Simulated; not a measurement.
Here is a calculation.

The input input.yaml:

```yaml
crystal:
  lattice:
    - [3.53145, 0.0, 0.0]
    - [0.0, 3.53145, 0.0]
    - [0.0, 0.0, 3.53145]
  atoms:
    - { symbol: Eu, position: [0.5, 0.5, 0.5], spin: 7.0 }
    - { symbol: Mo, position: [0.0, 0.0, 0.0], spin: 1.0 }
hamiltonian:
  xc: revpbe
  pseudopotentials: { kind: paw }
magnetization:
  spin_polarized: true
kpoints:
  mp_grid: { grid: [6, 6, 6] }
scf:
  occupations: { method: fermi_dirac, width: 0.05 }
output:
  forces: true
  stress: true
  eigenvalues: true
relax:
  f_tol: 0.01
  max_steps: 40
  cell: { stress_tol: 0.05 }
```

Potentials or basis: built-in PAW.

The run is started by

```bash
$ dft run input.yaml --threads 2 --pin off --max-ram 5632MiB --backend cpu --events-out ev --progress --plain --runs-dir out
```

Problem. What does it give for the relaxed volume?

Solution. 24.44 Å³/atom.

Problem. What does it give for the net moment?

Solution. 3.99 μB per cell.

Final structure:
```cif
data_structure
_symmetry_space_group_name_H-M 'P 1'
_symmetry_Int_Tables_number 1
_cell_length_a 3.6564
_cell_length_b 3.6564
_cell_length_c 3.6564
_cell_angle_alpha 90.000
_cell_angle_beta 90.000
_cell_angle_gamma 90.000
_cell_volume 48.88
loop_
_atom_site_label
_atom_site_type_symbol
_atom_site_fract_x
_atom_site_fract_y
_atom_site_fract_z
_atom_site_occupancy
Eu1 Eu 0.50000 0.50000 0.50000 1
Mo1 Mo 0.00000 0.00000 0.00000 1
```

Caveat: spin-orbit coupling is left out, which moves the levels of the heavy elements; without U or exact exchange the f levels are misplaced, which can close gaps and shift moments and volumes; the PAW data sets come from PBE, with cores solved anew for the run's functional, which leaves a small shift of forces and pressure; the starting moments weren't kept. The state reached can hang on the start; a lower one may exist.

Time and hardware: the revPBE cell relaxation behind this (2 atoms in its input) took 17 s of wall time on 2 threads of Arm Neoverse V1, with a peak memory of 0.36 GiB. The host was shared with other jobs. The program was a development build.
